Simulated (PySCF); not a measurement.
# VSeF3 (SMILES [F][V]([F])([F])=[Se]) at 6 levels

Wanted: a comparison of 6 runs (HF/STO-3G, PBE/def2-SVP, PBE0/def2-SVP, B3LYP/6-31G*, SVWN5/6-31G*, PBE0/pcseg-2) of VSeF3. The job is set up through a Python script.

The calculation is run with PySCF 2.14.0.

### 1 The structure to begin with

VSeF3 has 5 atoms, charge 0, and is taken as a singlet. SMILES: `[F][V]([F])([F])=[Se]`. Geometry: a GFN2-xTB relaxation, a rough one for these elements and not checked as a minimum.

Bond lengths: V1–Se2 2.171 Å, V1–F3 1.648 Å, V1–F4 1.648 Å, V1–F5 1.649 Å. Angles: Se2–V1–F3 101.8°, Se2–V1–F4 101.9°, Se2–V1–F5 101.6°, F3–V1–F4 116.0°, F3–V1–F5 115.9°, F4–V1–F5 116.0°.

### 2 Energy and gradient at HF/STO-3G (run 1)

The input, run.py:

```python
# VSeF3
import pyscf.grad
from pyscf import gto, scf

molecule = gto.Mole()
molecule.atom = [
    ('V', (-0.000800, 0.003190, -0.232960)),
    ('Se', (0.008700, -0.018120, 1.938250)),
    ('F', (1.611280, 0.009010, -0.577130)),
    ('F', (-0.812980, 1.400590, -0.554420)),
    ('F', (-0.806190, -1.394660, -0.573740)),
]
molecule.max_memory = 1860
molecule.basis = 'sto-3g'
molecule.charge = 0
molecule.verbose = 4
molecule.build()

myscf = scf.RHF(molecule)
myscf.conv_tol = 1e-10
myscf.kernel()
if not myscf.converged:
    myscf = myscf.newton().run(myscf.mo_coeff, myscf.mo_occ)

e_tot = myscf.e_tot
print('Final energy', e_tot)
grad = myscf.Gradients().kernel()
myscf.analyze()
```

Run with:

```sh
OMP_NUM_THREADS=1 python run.py
```

The program printed:

```text
PySCF version 2.14.0

[INPUT] num. atoms = 5
[INPUT] num. electrons = 84
[INPUT] charge = 0
[INPUT] spin (= nelec alpha-beta = 2S) = 0
[INPUT] symmetry False subgroup None
[INPUT] Mole.unit = angstrom
[INPUT] Symbol           X                Y                Z      unit          X                Y                Z       unit  Magmom
[INPUT]  1 V     -0.000800000000   0.003190000000  -0.232960000000 AA   -0.001511780900   0.006028226337  -0.440230597979 Bohr   0.0
[INPUT]  2 Se     0.008700000000  -0.018120000000   1.938250000000 AA    0.016440617284  -0.034241837377   3.662761660938 Bohr   0.0
[INPUT]  3 F      1.611280000000   0.009010000000  -0.577130000000 AA    3.044877909989   0.017026432382  -1.090617638270 Bohr   0.0
[INPUT]  4 F     -0.812980000000   1.400590000000  -0.554420000000 AA   -1.536309544749   2.646731512805  -1.047701957981 Bohr   0.0
[INPUT]  5 F     -0.806190000000  -1.394660000000  -0.573740000000 AA   -1.523478304363  -2.635525436886  -1.084211466708 Bohr   0.0

[... 68 lines left out ...]
One-electron Energy =                -6213.741667647406757
[... 7 lines left out ...]
MO #3   energy= -58.6597875796998  occ= 2
[... 5 lines left out ...]
MO #9   energy= -25.9904922612733  occ= 2
[... 5 lines left out ...]
MO #15  energy= -5.97224970801433  occ= 2
[... 5 lines left out ...]
MO #21  energy= -2.32013075298611  occ= 2
[... 5 lines left out ...]
MO #27  energy= -1.52403432836919  occ= 2
[... 5 lines left out ...]
MO #33  energy= -0.58333702658405  occ= 2
[... 5 lines left out ...]
MO #39  energy= -0.509496689137134 occ= 2
[... 5 lines left out ...]
MO #45  energy= 0.192011853622626  occ= 0
[... 5 lines left out ...]
MO #51  energy= 0.646847039229395  occ= 0
[... 20 lines left out ...]
pop of  1 Se 1s           2.00000
pop of  1 Se 2s           1.99998
pop of  1 Se 3s           1.99991
pop of  1 Se 4s           1.92640
pop of  1 Se 2px          2.00000
pop of  1 Se 2py          2.00000
pop of  1 Se 2pz          2.00000
pop of  1 Se 3px          1.99981
pop of  1 Se 3py          1.99981
pop of  1 Se 3pz          1.99919
pop of  1 Se 4px          1.70217
pop of  1 Se 4py          1.70223
pop of  1 Se 4pz          1.23237
pop of  1 Se 3dxy         2.00000
pop of  1 Se 3dyz         1.99953
pop of  1 Se 3dz^2        1.99699
pop of  1 Se 3dxz         1.99953
pop of  1 Se 3dx2-y2      2.00000
pop of  2 F 1s            1.99994
pop of  2 F 2s            1.92475
pop of  2 F 2px           1.66895
pop of  2 F 2py           1.86099
pop of  2 F 2pz           1.84804
pop of  3 F 1s            1.99994
pop of  3 F 2s            1.92467
pop of  3 F 2px           1.81218
pop of  3 F 2py           1.71683
pop of  3 F 2pz           1.84886
pop of  4 F 1s            1.99994
pop of  4 F 2s            1.92486
pop of  4 F 2px           1.81313
pop of  4 F 2py           1.71637
pop of  4 F 2pz           1.84845
 ** Mulliken atomic charges  **
charge of    0V =      1.46581
charge of    1Se =     -0.55790
charge of    2F =     -0.30268
charge of    3F =     -0.30249
charge of    4F =     -0.30275
Dipole moment(X, Y, Z, Debye): -0.01964,  0.04985, -4.54275
```

Wall time 5.7 s (1 thread of Intel Xeon at 2.70GHz, shared host); peak memory 0.13 GiB.

### 3 Energy and forces at PBE/def2-SVP (run 2)

The input, input.xyz:

```xyz
5
F3SeV
V     -0.000800     0.003190    -0.232960
Se     0.008700    -0.018120     1.938250
F      1.611280     0.009010    -0.577130
F     -0.812980     1.400590    -0.554420
F     -0.806190    -1.394660    -0.573740
```

The input, calc.py:

```python
from pyscf import gto, dft

molecule = gto.M(
    atom='input.xyz',
    max_memory=1860,
    basis='def2-svp',
    verbose=4,
)

mf = dft.RKS(molecule, xc='pbe')
mf.conv_tol = 1e-10
mf.grids.level = 5
mf.kernel()
if not mf.converged:
    mf = mf.newton().run(mf.mo_coeff, mf.mo_occ)

e_tot = mf.e_tot
print('E(%s) = %.9f' % ('PBE', e_tot))
grad = mf.nuc_grad_method().kernel()
dip = mf.dip_moment()
pop, q = mf.mulliken_pop()
```

Run with:

```sh
OMP_NUM_THREADS=1 python calc.py
```

The program printed:

```text
PySCF version 2.14.0

[INPUT] num. atoms = 5
[INPUT] num. electrons = 84
[INPUT] charge = 0
[INPUT] spin (= nelec alpha-beta = 2S) = 0
[INPUT] symmetry False subgroup None
[INPUT] Mole.unit = angstrom
[INPUT] Symbol           X                Y                Z      unit          X                Y                Z       unit  Magmom
[INPUT]  1 V     -0.000800000000   0.003190000000  -0.232960000000 AA   -0.001511780900   0.006028226337  -0.440230597979 Bohr   0.0
[INPUT]  2 Se     0.008700000000  -0.018120000000   1.938250000000 AA    0.016440617284  -0.034241837377   3.662761660938 Bohr   0.0
[INPUT]  3 F      1.611280000000   0.009010000000  -0.577130000000 AA    3.044877909989   0.017026432382  -1.090617638270 Bohr   0.0
[INPUT]  4 F     -0.812980000000   1.400590000000  -0.554420000000 AA   -1.536309544749   2.646731512805  -1.047701957981 Bohr   0.0
[INPUT]  5 F     -0.806190000000  -1.394660000000  -0.573740000000 AA   -1.523478304363  -2.635525436886  -1.084211466708 Bohr   0.0

[... 75 lines left out ...]
converged SCF energy = -3643.79227981086
[... 13 lines left out ...]
Dipole moment(X, Y, Z, Debye): -0.00478,  0.01336, -0.99302
[... 72 lines left out ...]
pop of  2 F 3pz           0.67998
pop of  2 F 3dxy          0.00135
pop of  2 F 3dyz          0.00009
pop of  2 F 3dz^2         0.00079
pop of  2 F 3dxz          0.00155
pop of  2 F 3dx2-y2       0.00176
pop of  3 F 1s            1.98967
pop of  3 F 2s            1.13807
pop of  3 F 3s            0.82029
pop of  3 F 2px           1.10504
pop of  3 F 2py           1.09188
pop of  3 F 2pz           1.12620
pop of  3 F 3px           0.67224
pop of  3 F 3py           0.64522
pop of  3 F 3pz           0.68027
pop of  3 F 3dxy          0.00167
pop of  3 F 3dyz          0.00118
pop of  3 F 3dz^2         0.00078
pop of  3 F 3dxz          0.00045
pop of  3 F 3dx2-y2       0.00146
pop of  4 F 1s            1.98967
pop of  4 F 2s            1.13805
pop of  4 F 3s            0.82025
pop of  4 F 2px           1.10503
pop of  4 F 2py           1.09189
pop of  4 F 2pz           1.12600
pop of  4 F 3px           0.67265
pop of  4 F 3py           0.64553
pop of  4 F 3pz           0.68010
pop of  4 F 3dxy          0.00166
pop of  4 F 3dyz          0.00118
pop of  4 F 3dz^2         0.00078
pop of  4 F 3dxz          0.00045
pop of  4 F 3dx2-y2       0.00145
 ** Mulliken atomic charges  **
charge of    0V =      0.92245
charge of    1Se =     -0.09867
charge of    2F =     -0.27463
charge of    3F =     -0.27444
charge of    4F =     -0.27471
```

Run time: 48 s. Hardware: 1 thread of Intel Xeon at 2.70GHz, shared host; peak memory 1 GiB.

Runs 3 to 5 aren't shown in full; the table further down has their settings and results.

### 4 Energy and forces at PBE0/pcseg-2 (run 6)

The input, job.py:

```python
from pyscf import gto, dft

mol = gto.M(
    atom='''
V     -0.001512     0.006028    -0.440231
Se     0.016441    -0.034242     3.662762
F      3.044878     0.017026    -1.090618
F     -1.536310     2.646732    -1.047702
F     -1.523478    -2.635525    -1.084211
''',
    verbose=4,
    basis='pcseg-2',
    max_memory=1860,
    unit='bohr',
    charge=0,
)

ks = dft.RKS(mol)
ks.xc = 'pbe0'
ks.conv_tol = 1e-10
ks.grids.level = 5
ks.kernel()
if not ks.converged:
    ks = ks.newton().run(ks.mo_coeff, ks.mo_occ)

energy = ks.e_tot
print('E = %.10f Eh' % energy)
grad = ks.nuc_grad_method().kernel()
ks.analyze()
```

Run with:

```sh
OMP_NUM_THREADS=1 python job.py
```

The program printed:

```text
PySCF version 2.14.0

[INPUT] num. atoms = 5
[INPUT] num. electrons = 84
[INPUT] charge = 0
[INPUT] spin (= nelec alpha-beta = 2S) = 0
[INPUT] symmetry False subgroup None
[INPUT] Mole.unit = bohr
[INPUT] Symbol           X                Y                Z      unit          X                Y                Z       unit  Magmom
[INPUT]  1 V     -0.000800115943   0.003189880227  -0.232960212741 AA   -0.001512000000   0.006028000000  -0.440231000000 Bohr   0.0
[INPUT]  2 Se     0.008700202525  -0.018120086056   1.938250179424 AA    0.016441000000  -0.034242000000   3.662762000000 Bohr   0.0
[INPUT]  3 F      1.611280047632   0.009009771193  -0.577130191419 AA    3.044878000000   0.017026000000  -1.090618000000 Bohr   0.0
[INPUT]  4 F     -0.812980240909   1.400590257813  -0.554420022235 AA   -1.536310000000   2.646732000000  -1.047702000000 Bohr   0.0
[INPUT]  5 F     -0.806189838938  -1.394659768810  -0.573739753029 AA   -1.523478000000  -2.635525000000  -1.084211000000 Bohr   0.0

[... 91 lines left out ...]
MO #2   energy= -197.22582901951   occ= 2
[... 16 lines left out ...]
MO #19  energy= -2.1456030328182   occ= 2
[... 16 lines left out ...]
MO #36  energy= -0.494436888828972 occ= 2
[... 16 lines left out ...]
MO #53  energy= 0.197135858386006  occ= 0
[... 16 lines left out ...]
MO #70  energy= 0.606579477860397  occ= 0
[... 16 lines left out ...]
MO #87  energy= 1.25195267791642   occ= 0
[... 16 lines left out ...]
MO #104 energy= 1.64436150975259   occ= 0
[... 16 lines left out ...]
MO #121 energy= 2.46296925189064   occ= 0
[... 16 lines left out ...]
MO #138 energy= 4.30230654385995   occ= 0
[... 16 lines left out ...]
MO #155 energy= 4.99133445711826   occ= 0
[... 16 lines left out ...]
MO #172 energy= 7.25017423999863   occ= 0
[... 16 lines left out ...]
MO #189 energy= 8.26094469019119   occ= 0
[... 158 lines left out ...]
pop of  3 F 4f+1          0.00002
pop of  3 F 4f+2          0.00002
pop of  3 F 4f+3          0.00008
pop of  4 F 1s            1.99998
pop of  4 F 2s            1.90672
pop of  4 F 3s            0.00276
pop of  4 F 4s            0.00027
pop of  4 F 2px           1.82935
pop of  4 F 2py           1.77865
pop of  4 F 2pz           1.85756
pop of  4 F 3px           0.00181
pop of  4 F 3py           0.00181
pop of  4 F 3pz           0.00169
pop of  4 F 4px           0.00035
pop of  4 F 4py           0.00039
pop of  4 F 4pz           0.00027
pop of  4 F 3dxy          0.00161
pop of  4 F 3dyz          0.00114
pop of  4 F 3dz^2         0.00064
pop of  4 F 3dxz          0.00042
pop of  4 F 3dx2-y2       0.00152
pop of  4 F 4dxy          0.00021
pop of  4 F 4dyz          0.00015
pop of  4 F 4dz^2         0.00009
pop of  4 F 4dxz          0.00006
pop of  4 F 4dx2-y2       0.00020
pop of  4 F 4f-3          0.00010
pop of  4 F 4f-2          0.00005
pop of  4 F 4f-1          0.00006
pop of  4 F 4f+0          0.00004
pop of  4 F 4f+1          0.00002
pop of  4 F 4f+2          0.00003
pop of  4 F 4f+3          0.00008
 ** Mulliken atomic charges  **
charge of    0V =      1.34642
charge of    1Se =     -0.18316
charge of    2F =     -0.38779
charge of    3F =     -0.38744
charge of    4F =     -0.38803
Dipole moment(X, Y, Z, Debye): -0.00408,  0.01220, -0.80926
```

Wall time 4.7 min (1 thread of Intel Xeon at 2.70GHz, shared host); peak memory 2.8 GiB.

### 5 The series

| run | level | integration grid | energy (Eh) | dipole moment (D) | HOMO energy (eV) | LUMO energy (eV) | wall time |
| --- | --- | --- | --- | --- | --- | --- | --- |
| 1 | HF/STO-3G | – | -3601.045704 | 4.54 | -6.35 | 5.13 | 5.7 s |
| 2 | PBE/def2-SVP | 5 | -3643.792280 | 0.99 | -6.54 | -4.34 | 48 s |
| 3 | PBE0/def2-SVP | 5 | -3643.814905 | 0.71 | -7.83 | -3.83 | 51 s |
| 4 | B3LYP/6-31G* (spherical functions) | 5 | -3644.923588 | 1.20 | -7.43 | -3.82 | 58 s |
| 5 | SVWN5/6-31G* (spherical functions) | 5 | -3637.513620 | 1.35 | -6.66 | -4.46 | 44 s |
| 6 | PBE0/pcseg-2 | 5 | -3644.664034 | 0.81 | -7.86 | -3.81 | 4.7 min |

### 6 Results

| quantity | value |
| --- | --- |
| run 6: total energy | -3644.66403 Eh |
| run 6: dipole moment | 0.81 D |
| run 6: HOMO energy | -7.86 eV |
| run 6: LUMO energy | -3.81 eV |
| run 6: HOMO–LUMO gap | 4.05 eV |
| run 6: largest force on an atom | 4.547 eV/Å |

What this shows: The dipole moment (its size) runs from 0.71 D (PBE0/def2-SVP) to 4.54 D (HF/STO-3G). The two ends differ in method and basis. The HOMO–LUMO gap runs from 2.20 eV (PBE/def2-SVP) to 11.48 eV (HF/STO-3G). Totals of different functionals can't be ranked against each other. In run 1 the basis is minimal, so the values are rough. All runs together took 8.2 min, the longest 4.7 min.
